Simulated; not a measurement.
# MgZnInC6N6: one candidate of a structure search, part 2 of 3

Where does this trial cell of MgZnInC6N6 go when cell and atoms are let free?

DFT PBE, scalar-relativistic, plane waves, PAW. Earlier steps stand in the parts before.

**4. Rough relaxation on the coarse mesh**

input.yaml

```yaml
crystal:
  lattice:
    - [0.0, 5.1845, 5.1845]
    - [5.1845, 0.0, 5.1845]
    - [5.1845, 5.1845, 0.0]
  atoms:
    - { symbol: Mg, position: [0.75, 0.75, 0.75] }
    - { symbol: Zn, position: [0.0, 0.0, 0.0] }
    - { symbol: In, position: [0.5, 0.5, 0.5] }
    - { symbol: C, position: [0.815122, 0.184878, 0.184878], spin: 1.0 }
    - { symbol: C, position: [0.184878, 0.184878, 0.815122], spin: 1.0 }
    - { symbol: C, position: [0.815122, 0.184878, 0.815122], spin: 1.0 }
    - { symbol: C, position: [0.184878, 0.815122, 0.815122], spin: 1.0 }
    - { symbol: C, position: [0.815122, 0.815122, 0.184878], spin: 1.0 }
    - { symbol: C, position: [0.184878, 0.815122, 0.184878], spin: 1.0 }
    - { symbol: "N", position: [0.70228566, 0.29771434, 0.29771434], spin: 1.0 }
    - { symbol: "N", position: [0.29771434, 0.29771434, 0.70228566], spin: 1.0 }
    - { symbol: "N", position: [0.70228566, 0.29771434, 0.70228566], spin: 1.0 }
    - { symbol: "N", position: [0.29771434, 0.70228566, 0.70228566], spin: 1.0 }
    - { symbol: "N", position: [0.70228566, 0.70228566, 0.29771434], spin: 1.0 }
    - { symbol: "N", position: [0.29771434, 0.70228566, 0.29771434], spin: 1.0 }
basis:
  ecutwfc: 420
kpoints:
  mp_grid: { grid: [4, 4, 4] }
hamiltonian:
  xc: pbe
scf:
  occupations: { method: gaussian, width: 0.1 }
  lower_state_search: "off"
output:
  forces: true
  stress: true
  eigenvalues: true
  populations: true
magnetization:
  spin_polarized: true
relax:
  adjacent_minimum: "off"
  f_tol: 0.04
  max_steps: 70
  cell: { stress_tol: 0.4 }
```

Command:

```console
dft run input.yaml --threads 1 --pin off --max-ram 2560MiB --backend cpu --events-out ev --progress --plain --runs-dir out
```

The program printed:

```text
Warning: RAYON_NUM_THREADS=1 ignored (pool sized by the plan → 1); use --threads N
Engine: dft, x86_64-unknown-linux-gnu
Pseudopotentials: kind: paw
Pseudopotential: Mg, paw, valence charge 10, recommended cutoff 420 eV (normal), Mg.paw
Pseudopotential: Zn, paw, valence charge 12, recommended cutoff 420 eV (normal), Zn.paw
Pseudopotential: In, paw, valence charge 13, recommended cutoff 420 eV (normal), In.paw
Pseudopotential: C, paw, valence charge 4, recommended cutoff 420 eV (normal), C.paw
Pseudopotential: N, paw, valence charge 5, recommended cutoff 420 eV (normal), N.paw
Functional definition: PBE
  parameter kappa = 0.804
  parameter beta = 0.06672455060314922
  exchange = pbe_x(kappa = kappa, mu = beta*pi^2/3)
  correlation = pbe_c(beta = beta)
Crystal: 15 atoms, lattice volume = 278.709 Å³
Basis set: ecut = 420 eV, 5577 PW (Γ), exchange–correlation on 100×100×100 points (8 copies of the dense FFT grid, shifted against one another)
Bands: 66, of which v1, the nominal top of the filled ones, is band 45 counted from 1 (44 counted from 0)
Symmetry: 24 space group operations
Space group: F-43m (ITA 216), of the structure as read, at distance tolerance 6.5e-5 Å
Magnetic group: BNS 216.74 (UNI 1576), of the structure as read, at distance tolerance 6.5e-5 Å
k-points: 8 of 64 (time reversal used)
Non-local potential: Mg, projectors of the file, l = 0: 3, l = 1: 2, l = 2: 1
Non-local potential: Zn, projectors of the file, l = 0: 2, l = 1: 2, l = 2: 3, l = 3: 1
Non-local potential: In, projectors of the file, l = 0: 2, l = 1: 2, l = 2: 2, l = 3: 2
Non-local potential: C, projectors of the file, l = 0: 2, l = 1: 2, l = 2: 1
Non-local potential: N, projectors of the file, l = 0: 2, l = 1: 2, l = 2: 1
PAW form: soft (Blöchl's): semilocal exchange-correlation on the pseudo side does not see the compensation charge
PAW one-centre angular grid: Mg, 110 points (default); XC on 64 Gauss nodes
PAW one-centre angular grid: Zn, 590 points (default); XC on 64 Gauss nodes
PAW one-centre angular grid: In, 590 points (default); XC on 64 Gauss nodes
PAW one-centre angular grid: C, 110 points (default); XC on 64 Gauss nodes
PAW one-centre angular grid: N, 110 points (default); XC on 64 Gauss nodes
Starting moments: Σ|m| = 12 μB on 12 of 15 sites
Initial wavefunctions: pseudopotential atomic-orbital guess
Functional: x = pbe(κ = 0.804, μ = 0.2195149727645171), c = pbe(β = 0.06672455060314922)
SCF iter   1: F=—  HF=-14643.405714 eV  |F-HF|=—  |Δ(HF+E_count)|=         —  Δρ=8.41e-2 (↑4.95e-2 ↓8.41e-2)  dr2=2.51e1  dr2_m=6.13e0  M=0.358 μB ∫|m|=1.086 μB  β_m=0.30  ethr=3.10e-3  ⟨swp⟩=7.4  Hψ=4725  notcnv=0  defer=2
preconditioner: auto → none  [metal: Δε(μ)=0.046 eV  Ē_g=14.414 eV  σ=0.100 eV  W_gap=0.25  n_scr=58 (ndim 8)  ℏωp=20.0 eV  f_vac=0.163  D(μ)=5.65/eV (n_scr^D=26)  sad-step TF]
SCF iter   2: F=—  HF=-14641.488423 eV  |F-HF|=—  |Δ(HF+E_count)|=    1.92e0  Δρ=5.89e-2 (↑3.40e-2 ↓5.89e-2)  dr2=1.34e1  dr2_m=3.04e0  M=0.483 μB ∫|m|=1.007 μB  β_m=0.30  ethr=3.10e-3  ⟨swp⟩=2.2  Hψ=1837  notcnv=0  defer=202
SCF iter   3: F=—  HF=-14637.933304 eV  |F-HF|=—  |Δ(HF+E_count)|=    3.56e0  Δρ=2.91e-2 (↑2.62e-2 ↓2.91e-2)  dr2=2.22e0  dr2_m=1.39e0  M=1.000 μB ∫|m|=1.272 μB  β_m=0.30  ethr=3.10e-3  ⟨swp⟩=3.2  Hψ=2266  notcnv=0  defer=204
SCF iter   4: F=—  HF=-14638.608913 eV  |F-HF|=—  |Δ(HF+E_count)|=   6.76e-1  Δρ=2.20e-2 (↑1.78e-2 ↓2.20e-2)  dr2=1.81e0  dr2_m=8.41e-1  M=0.519 μB ∫|m|=0.825 μB  β_m=0.30  ethr=2.50e-3  ⟨swp⟩=2.7  Hψ=1817  notcnv=0  defer=205
SCF iter   5: F=—  HF=-14638.572803 eV  |F-HF|=—  |Δ(HF+E_count)|=   3.61e-2  Δρ=1.55e-2 (↑1.21e-2 ↓1.55e-2)  dr2=6.25e-1  dr2_m=4.29e-1  M=0.624 μB ∫|m|=0.847 μB  β_m=0.30  ethr=2.04e-3  ⟨swp⟩=2.0  Hψ=1346  notcnv=0  defer=199
SCF iter   6: F=—  HF=-14638.637235 eV  |F-HF|=—  |Δ(HF+E_count)|=   6.44e-2  Δρ=1.02e-2 (↑8.87e-3 ↓1.02e-2)  dr2=2.47e-1  dr2_m=2.09e-1  M=0.841 μB ∫|m|=0.975 μB  β_m=0.30  ethr=7.02e-4  ⟨swp⟩=2.2  Hψ=1222  notcnv=0  defer=200
SCF iter   7: F=—  HF=-14638.700891 eV  |F-HF|=—  |Δ(HF+E_count)|=   6.37e-2  Δρ=6.49e-3 (↑6.12e-3 ↓6.49e-3)  dr2=1.21e-2  dr2_m=1.00e-1  M=0.994 μB ∫|m|=1.076 μB  β_m=0.30  ethr=2.78e-4  ⟨swp⟩=2.2  Hψ=1112  notcnv=0  defer=200
SCF iter   8: F=—  HF=-14638.744211 eV  |F-HF|=—  |Δ(HF+E_count)|=   4.33e-2  Δρ=4.66e-3 (↑4.60e-3 ↓4.66e-3)  dr2=9.84e-3  dr2_m=5.37e-2  M=0.989 μB ∫|m|=1.051 μB  β_m=0.30  ethr=1.36e-5  ⟨swp⟩=2.0  Hψ=1576  notcnv=0  defer=204
SCF iter   9: F=—  HF=-14638.767692 eV  |F-HF|=—  |Δ(HF+E_count)|=   2.35e-2  Δρ=3.53e-3 (↑3.31e-3 ↓3.53e-3)  dr2=7.44e-3  dr2_m=2.90e-2  M=0.981 μB ∫|m|=1.029 μB  β_m=0.30  ethr=1.11e-5  ⟨swp⟩=2.6  Hψ=1279  notcnv=0  defer=204
Mixer restart at iter 9: flushing history
spin-set hold released at iteration 9 (site moments contracting): the magnetisation degrees of freedom join the quasi-Newton model from the next iteration; the mixer history was flushed
SCF iter  10: F=—  HF=-14638.780665 eV  |F-HF|=—  |Δ(HF+E_count)|=   1.30e-2  Δρ=2.58e-3 (↑2.37e-3 ↓2.58e-3)  dr2=4.13e-3  dr2_m=1.49e-2  M=0.963 μB ∫|m|=0.999 μB  β_m=0.43  ethr=8.36e-6  ⟨swp⟩=2.0  Hψ=1400  notcnv=0  defer=204
SCF iter  11: F=—  HF=-14638.793722 eV  |F-HF|=—  |Δ(HF+E_count)|=   1.31e-2  Δρ=2.73e-3 (↑1.82e-3 ↓2.73e-3)  dr2=4.17e-2  dr2_m=8.46e-3  M=0.975 μB ∫|m|=1.001 μB  β_m=0.21  ethr=4.65e-6  ⟨swp⟩=2.2  Hψ=1603  notcnv=0  defer=201  recentre
SCF iter  12: F=—  HF=-14638.792330 eV  |F-HF|=—  |Δ(HF+E_count)|=   1.39e-3  Δρ=1.29e-3 (↑1.19e-3 ↓1.29e-3)  dr2=4.31e-4  dr2_m=3.90e-3  M=0.949 μB ∫|m|=0.969 μB  β_m=0.70  ethr=4.65e-6  ⟨swp⟩=2.0  Hψ=1502  notcnv=0  defer=201
SCF iter  13: F=—  HF=-14638.798602 eV  |F-HF|=—  |Δ(HF+E_count)|=   6.27e-3  Δρ=6.79e-4 (↑6.69e-4 ↓6.79e-4)  dr2=7.06e-3  dr2_m=2.26e-4  M=0.905 μB ∫|m|=0.909 μB  β_m=0.55  ethr=4.84e-7  ⟨swp⟩=3.0  Hψ=2125  notcnv=0  defer=201
SCF iter  14: F=—  HF=-14638.797599 eV  |F-HF|=—  |Δ(HF+E_count)|=   1.00e-3  Δρ=5.19e-4 (↑2.16e-4 ↓5.19e-4)  dr2=1.16e-3  dr2_m=1.70e-4  M=0.901 μB ∫|m|=0.904 μB  β_m=0.49  ethr=4.84e-7  ⟨swp⟩=3.0  Hψ=1895  notcnv=0  defer=201
SCF iter  15: F=—  HF=-14638.797470 eV  |F-HF|=—  |Δ(HF+E_count)|=   1.29e-4  Δρ=1.18e-4 (↑1.18e-4 ↓1.02e-4)  dr2=8.66e-5  dr2_m=2.31e-5  M=0.871 μB ∫|m|=0.873 μB  β_m=0.46  ethr=4.84e-7  ⟨swp⟩=2.0  Hψ=1430  notcnv=0  defer=201
SCF iter  16: F=—  HF=-14638.797320 eV  |F-HF|=—  |Δ(HF+E_count)|=   1.50e-4  Δρ=1.01e-4 (↑1.01e-4 ↓7.48e-5)  dr2=6.54e-5  dr2_m=1.02e-5  M=0.866 μB ∫|m|=0.869 μB  β_m=0.73  ethr=9.73e-8  ⟨swp⟩=1.7  Hψ=1139  notcnv=0  defer=201
SCF iter  17: F=—  HF=-14638.797342 eV  |F-HF|=—  |Δ(HF+E_count)|=   2.19e-5  Δρ=4.24e-5 (↑2.08e-5 ↓4.24e-5)  dr2=7.43e-6  dr2_m=2.08e-6  M=0.857 μB ∫|m|=0.861 μB  β_m=0.67  ethr=7.34e-8  ⟨swp⟩=2.0  Hψ=1317  notcnv=0  defer=201
SCF iter  18: F=—  HF=-14638.797343 eV  |F-HF|=—  |Δ(HF+E_count)|=   9.94e-7  Δρ=1.51e-5 (↑1.51e-5 ↓9.72e-6)  dr2=1.90e-7  dr2_m=3.75e-7  M=0.859 μB ∫|m|=0.863 μB  β_m=0.83  ethr=8.35e-9  ⟨swp⟩=2.0  Hψ=1367  notcnv=0  defer=201
SCF iter  19: F=—  HF=-14638.797344 eV  |F-HF|=—  |Δ(HF+E_count)|=   4.57e-7  Δρ=1.44e-5 (↑1.44e-5 ↓1.22e-5)  dr2=2.50e-6  dr2_m=8.42e-8  M=0.860 μB ∫|m|=0.864 μB  β_m=0.83  ethr=1.12e-10  ⟨swp⟩=13.6  Hψ=5737  notcnv=0
SCF iter  20: F=—  HF=-14638.797343 eV  |F-HF|=—  |Δ(HF+E_count)|=   1.52e-7  Δρ=6.05e-6 (↑3.38e-6 ↓6.05e-6)  dr2=3.46e-7  dr2_m=1.39e-8  M=0.860 μB ∫|m|=0.864 μB  β_m=0.84  ethr=2.14e-10  ⟨swp⟩=2.7  Hψ=1600  notcnv=0
iter 21 did not close the SCF: its close was put off for a magnetic moment that had not settled (scf_convergence_deferred on its scf_iter line)
SCF iter  21: F=-14638.797343 eV  HF=-14638.797343 eV  |F-HF|=1.29e-8  |Δ(HF+E_count)|=   1.49e-8  Δρ=1.56e-6 (↑7.03e-7 ↓1.56e-6)  dr2=1.80e-8  dr2_m=1.05e-9  M=0.860 μB ∫|m|=0.864 μB  β_m=0.88  ethr=1.12e-10  ⟨swp⟩=2.8  Hψ=3307  notcnv=0
SCF iter  22: F=-14638.797343 eV  HF=-14638.797343 eV  |F-HF|=9.09e-10  |Δ(HF+E_count)|=  3.27e-11  Δρ=2.86e-7 (↑2.59e-7 ↓2.86e-7)  dr2=1.07e-9  dr2_m=2.31e-11  M=0.860 μB ∫|m|=0.864 μB  ethr=2.02e-11  ⟨swp⟩=1.8  Hψ=2444  notcnv=0
SCF 1 converged in 22 iterations: F = -14638.797343 eV  dr2 = 1.07e-9
relax step   1: F+E_penalty+E_count = -14638.79734340 eV  Δ(F+E_penalty+E_count) = +0.000e0 eV  max|allowed force component| = 3.549e0 eV/Å  Δτ_max = 0.0000 Å  P = +13.167 GPa  Ω = 278.709 Å³  (22 SCF iters, dr2 threshold 1.00e-7 eV, accepted)
[... from here on, the SCF cycles and remarks between the steps are left out ...]
relax step   2: F+E_penalty+E_count = -14641.23631378 eV  Δ(F+E_penalty+E_count) = -2.439e0 eV  max|allowed force component| = 1.336e0 eV/Å  Δτ_max = 0.0351 Å  P = +3.654 GPa  Ω = 318.186 Å³  energy of the carried Pulay correction = -8.065e-2 eV  (11 SCF iters, dr2 threshold 1.50e-6 eV, accepted)
relax step   3: F+E_penalty+E_count = -14641.83076271 eV  Δ(F+E_penalty+E_count) = -5.944e-1 eV  max|allowed force component| = 3.297e-1 eV/Å  Δτ_max = 0.0652 Å  P = +0.995 GPa  Ω = 335.199 Å³  energy of the carried Pulay correction = -1.122e-1 eV  (10 SCF iters, dr2 threshold 1.50e-6 eV, accepted)
relax step   4: F+E_penalty+E_count = -14641.86857239 eV  Δ(F+E_penalty+E_count) = -3.781e-2 eV  max|allowed force component| = 5.316e-1 eV/Å  Δτ_max = 0.0277 Å  P = +0.554 GPa  Ω = 342.707 Å³  energy of the carried Pulay correction = -1.256e-1 eV  (9 SCF iters, dr2 threshold 1.50e-6 eV, accepted)
relax step   5: F+E_penalty+E_count = -14641.87420531 eV  Δ(F+E_penalty+E_count) = -5.633e-3 eV  max|allowed force component| = 6.470e-2 eV/Å  Δτ_max = 0.0044 Å  P = -0.049 GPa  Ω = 343.559 Å³  energy of the carried Pulay correction = -1.271e-1 eV  (7 SCF iters, dr2 threshold 1.50e-6 eV, accepted)
relax step   6: F+E_penalty+E_count = -14641.87436072 eV  Δ(F+E_penalty+E_count) = -1.554e-4 eV  max|allowed force component| = 8.316e-4 eV/Å  Δτ_max = 0.0007 Å  P = +0.000 GPa  Ω = 343.532 Å³  energy of the carried Pulay correction = -1.271e-1 eV  (7 SCF iters, dr2 threshold 2.62e-7 eV, accepted)
relax step   7: F+E_penalty+E_count = -14642.20336497 eV  Δ(F+E_penalty+E_count) = -3.290e-1 eV  max|allowed force component| = 2.536e-2 eV/Å  Δτ_max = 0.0000 Å  P = +1.107 GPa  Ω = 343.532 Å³  stress off target by 1.11e0 GPa  SCF on the basis re-selected at this cell (its energy is not comparable with the rows above)  (8 SCF iters)
relax step   8: F+E_penalty+E_count = -14642.22041077 eV  Δ(F+E_penalty+E_count) = -1.705e-2 eV  max|allowed force component| = 1.136e-2 eV/Å  Δτ_max = 0.0065 Å  P = +0.262 GPa  Ω = 350.542 Å³  energy of the carried Pulay correction = -1.298e-2 eV  (9 SCF iters, dr2 threshold 1.50e-6 eV, accepted)
relax step   9: F+E_penalty+E_count = -14642.23354583 eV  Δ(F+E_penalty+E_count) = -1.314e-2 eV  max|allowed force component| = 1.177e-2 eV/Å  Δτ_max = 0.0000 Å  P = +0.268 GPa  Ω = 350.542 Å³  stress off target by 2.68e-1 GPa  SCF on the basis re-selected at this cell (its energy is not comparable with the rows above)  (5 SCF iters)
basis re-selected at this cell: Δ(F+E_penalty+E_count) = -1.314e-2 eV, ΔP = +0.006 GPa vs the last step (what re-selecting the basis moved, of the pressure what is left beyond the Pulay correction that the steps carried, after the strain that the cell walked since its last selection, with what the two solves' SCF thresholds leave and, on support functions, any second-order correction that the steps lacked; it is no measure of the basis error at this ecutwfc). This SCF's stress stands 2.68e-1 GPa from its target on what of the cell is left free (relax.cell.stress_tol is 4.00e-1 GPa) and its largest allowed force component is 1.18e-2 eV/Å (relax.f_tol is 4.00e-2 eV/Å): within both
SCF converged after 5 iterations
Magnetization: 1.0000 μB (45.0000 up, 44.0000 down)
Absolute magnetization: 1.0070 μB (∫|ρ↑−ρ↓|, with the PAW one-centre terms)
Spin contamination: 0.0008 ħ² per cell (⟨S²⟩ above its minimum at these occupations)
Per-site moments (μB) at R_I (Å): [(0.7412299672702473, 1.6499900503944123), (0.0009487774349343169, 0.9135967815654755), (0.00026040907808972514, 0.912501115946209), (0.0008005386189751935, 0.4823891843681886), (0.0008005386189752088, 0.482389184368189), (0.0008005386189751892, 0.48238918436818823), (0.0008005386189751757, 0.48238918436818823), (0.000800538618975181, 0.48238918436818823), (0.0008005386189751532, 0.4823891843681886), (0.003503849400490365, 0.4823891843681886), (0.0035038494004903525, 0.482389184368189), (0.003503849400490328, 0.48238918436818823), (0.0035038494004903317, 0.48238918436818823), (0.003503849400490348, 0.48238918436818823), (0.003503849400490313, 0.4823891843681886)]
Free energy (F): -14642.233546 eV
Harris-Foulkes:  -14642.233546 eV  (|F-HF|=2.86e-8)
Internal energy: -14642.233546 eV  (E = F + TS)
E sigma→0 (E₀):  -14642.233546 eV
Entropy (-TS):   -0.000000 eV (-0.000 meV/atom)
Fermi energy:    0.004948 eV
--- Per-component energies (eV) ---
  E_band       = -989.397196
  E_kinetic    = 1725.578987
  E_local      = -10524.100378  (includes V_loc(G=0)·N_el)
  E_nonlocal   = 1541.697328
  E_hartree    = 4068.976424
  E_xc         = -1003.683616
  E_vxc        = -967.380014  (∫ρ·V_xc dr)
  E_paw        = -7646.687715  (= ΣΔE_a)
  E_vpaw       = -903.142610  (= ΣTr[D̂ρ^β])
  E_aug_tail   = 0.000275  (compensation charges beyond the density's cutoff)
  E_ewald      = -2804.014850
  E_smearing   = -0.000000  (= −TS)
  E_closure    = -0.000000  (closes the sum)
  Σ components = -14642.233546   (vs F -14642.233546, Δ=0.00e0)
--- Forces (eV/Å), atoms counted from 1 ---
  atom   1  Mg     0.00000000    -0.00000000    -0.00000000
  atom   2  Zn     0.00000000    -0.00000000    -0.00000000
  atom   3  In    -0.00000000     0.00000000     0.00000000
  atom   4  C      0.01176946     0.00000000    -0.00000000
  atom   5  C     -0.00000000     0.00000000     0.01176946
  atom   6  C      0.00000000    -0.01176946     0.00000000
  atom   7  C     -0.01176946     0.00000000     0.00000000
  atom   8  C      0.00000000    -0.00000000    -0.01176946
  atom   9  C     -0.00000000     0.01176946    -0.00000000
  atom  10  N     -0.00947504     0.00000000     0.00000000
  atom  11  N      0.00000000    -0.00000000    -0.00947504
  atom  12  N     -0.00000000     0.00947504    -0.00000000
  atom  13  N      0.00947504     0.00000000    -0.00000000
  atom  14  N     -0.00000000     0.00000000     0.00947504
  atom  15  N      0.00000000    -0.00947504    -0.00000000
  max |Σ_I F_I| component: 3.76e-18 eV/Å
--- Stress (GPa, compression-positive) ---
        0.268109      -0.000000      -0.000000
       -0.000000       0.268109      -0.000000
       -0.000000      -0.000000       0.268109
  P = ⅓ Tr σ = 0.2681 GPa (2.681 kbar)
--- Band table (eV; the first three rows and the last of 16) ---
  k-point 0 ↑: bands = ["-77.6659", "-44.4313", "-44.4313", "-44.4313", "-17.1076", "-16.9653", "-16.9653", "-16.9356", "-16.9356", "-16.9356", "-13.7383", "-13.7383", "-13.5021", "-13.5021", "-13.5021", "-8.6777", "-6.5298", "-6.5298", "-6.5298", "-5.9447", "-5.5831", "-5.5831", "-4.6445", "-4.6445", "-4.6445", "-4.1515", "-4.1515", "-3.4778", "-3.4778", "-3.4778", "-3.3050", "-3.3050", "-3.3050", "-2.9575", "-2.9575", "-2.9575", "-2.8620", "-2.8620", "-2.8620", "-2.5638", "-2.5638", "-2.5638", "-0.9212", "-0.3817", "-0.3817", "3.6127", "3.6127", "3.6127", "4.2774", "4.2774", "4.2774", "4.7052", "4.7848", "4.7848", "4.7848", "5.6152", "5.6728", "5.6728", "5.6728", "6.8586", "6.8586", "6.8586", "7.3457", "7.3457", "8.2032", "8.5644"]
[... 3 lines left out ...]
--- Relaxed structure (7 steps of the walk, 7 accepted, 2 SCFs on fresh bases) ---
  F+E_penalty+E_count = -14642.23354583 eV   max|allowed force component| = 1.177e-2 eV/Å   (the final SCF, on the basis selected at the relaxed cell)
  cell:  # Å, volume = 350.5423 Å³
    - [2.7277739102277733e-33, 5.596332319708784, 5.596332319708784]
    - [5.596332319708784, -1.4701068409155462e-32, 5.596332319708784]
    - [5.596332319708784, 5.596332319708784, -3.666005291177236e-33]
  atoms:
    - { symbol: Mg, position: [0.7499999999999999, 0.7499999999999999, 0.7499999999999999] }
    - { symbol: Zn, position: [3.6945198920970427e-19, -4.1336798037991425e-19, 7.389039784194198e-20] }
    - { symbol: In, position: [0.5, 0.5, 0.5] }
    - { symbol: C, position: [0.802122180206981, 0.197877819793019, 0.197877819793019] }
    - { symbol: C, position: [0.19787781979301897, 0.19787781979301897, 0.802122180206981] }
    - { symbol: C, position: [0.8021221802069809, 0.1978778197930191, 0.8021221802069809] }
    - { symbol: C, position: [0.1978778197930191, 0.8021221802069809, 0.8021221802069809] }
    - { symbol: C, position: [0.8021221802069809, 0.8021221802069809, 0.1978778197930191] }
    - { symbol: C, position: [0.197877819793019, 0.802122180206981, 0.197877819793019] }
    - { symbol: N, position: [0.6976405073064413, 0.3023594926935587, 0.30235949269355866] }
    - { symbol: N, position: [0.3023594926935587, 0.3023594926935587, 0.6976405073064413] }
    - { symbol: N, position: [0.6976405073064413, 0.30235949269355866, 0.6976405073064413] }
    - { symbol: N, position: [0.30235949269355866, 0.6976405073064413, 0.6976405073064413] }
    - { symbol: N, position: [0.6976405073064413, 0.6976405073064413, 0.30235949269355866] }
    - { symbol: N, position: [0.3023594926935587, 0.6976405073064413, 0.30235949269355866] }
--- Löwdin populations: 15 sites ---
  site symbol       q [e]    m [muB]
     0     Mg      9.0149     0.9479
     1     Zn     10.5346     0.0006
     2     In     12.0885     0.0013
     3      C      4.1919    -0.0001
     4      C      4.1919    -0.0001
     5      C      4.1919    -0.0001
     6      C      4.1919    -0.0001
     7      C      4.1919    -0.0001
     8      C      4.1919    -0.0001
     9      N      5.2497     0.0067
    10      N      5.2497     0.0067
    11      N      5.2497     0.0067
    12      N      5.2497     0.0067
    13      N      5.2497     0.0067
    14      N      5.2497     0.0067
  spilling = 0.008006 (of n_electrons = 89.000000)
```

Wall time 3.8 min (1 thread of Intel Xeon Platinum 8488C (Sapphire Rapids), shared host); peak memory 0.83 GiB.

Step by step:

```
step  energy from step 1 (eV/cell)  largest force component (eV/Å)  pressure (GPa)  volume (Å³)
   1                        0.0000                          3.5491           13.17       278.71
   2                       -2.4390                          1.3360            3.65       318.19
   3                       -3.0334                          0.3297            0.99       335.20
   4                       -3.0712                          0.5316            0.55       342.71
   5                       -3.0769                          0.0647           -0.05       343.56
   6                       -3.0770                          0.0008            0.00       343.53
   7                       -3.4060                          0.0254            1.11       343.53
   8                       -3.4231                          0.0114            0.26       350.54
   9                       -3.4362                          0.0118            0.27       350.54
```

Step 1 is the start. Steps 7, 9 each repeat the geometry before them on a plane-wave basis chosen anew, so the energy can jump there without any move.

|  | before | after | change |
| --- | --- | --- | --- |
| a (Å) | 7.332 | 7.914 | +7.9 % |
| b (Å) | 7.332 | 7.914 | +7.9 % |
| c (Å) | 7.332 | 7.914 | +7.9 % |
| volume (Å³/atom) | 18.58 | 23.37 | +25.8 % |
| shortest distance (Å) | 1.170 | 1.169 | 0.0 % |
| space group (0.01 Å) | F-43m | F-43m | same |

Forces and stress were held to the start's 24 operations: a distortion of lower symmetry was not tested.

By site:

| atom | moment in the atom's sphere (μB) | Löwdin electrons |
| --- | --- | --- |
| Mg1 | 0.74 | 9.01 |
| Zn2 | 0.00 | 10.53 |
| In3 | 0.00 | 12.09 |
| C4 | 0.00 | 4.19 |
| C5 | 0.00 | 4.19 |
| C6 | 0.00 | 4.19 |
| C7 | 0.00 | 4.19 |
| C8 | 0.00 | 4.19 |
| C9 | 0.00 | 4.19 |
| N10 | 0.00 | 5.25 |
| N11 | 0.00 | 5.25 |
| N12 | 0.00 | 5.25 |
| N13 | 0.00 | 5.25 |
| N14 | 0.00 | 5.25 |
| N15 | 0.00 | 5.25 |

The Löwdin counts miss 0.71 of the 89 electrons, which the atomic orbitals do not span, so they are no charges.

[end of part 2 of 3]
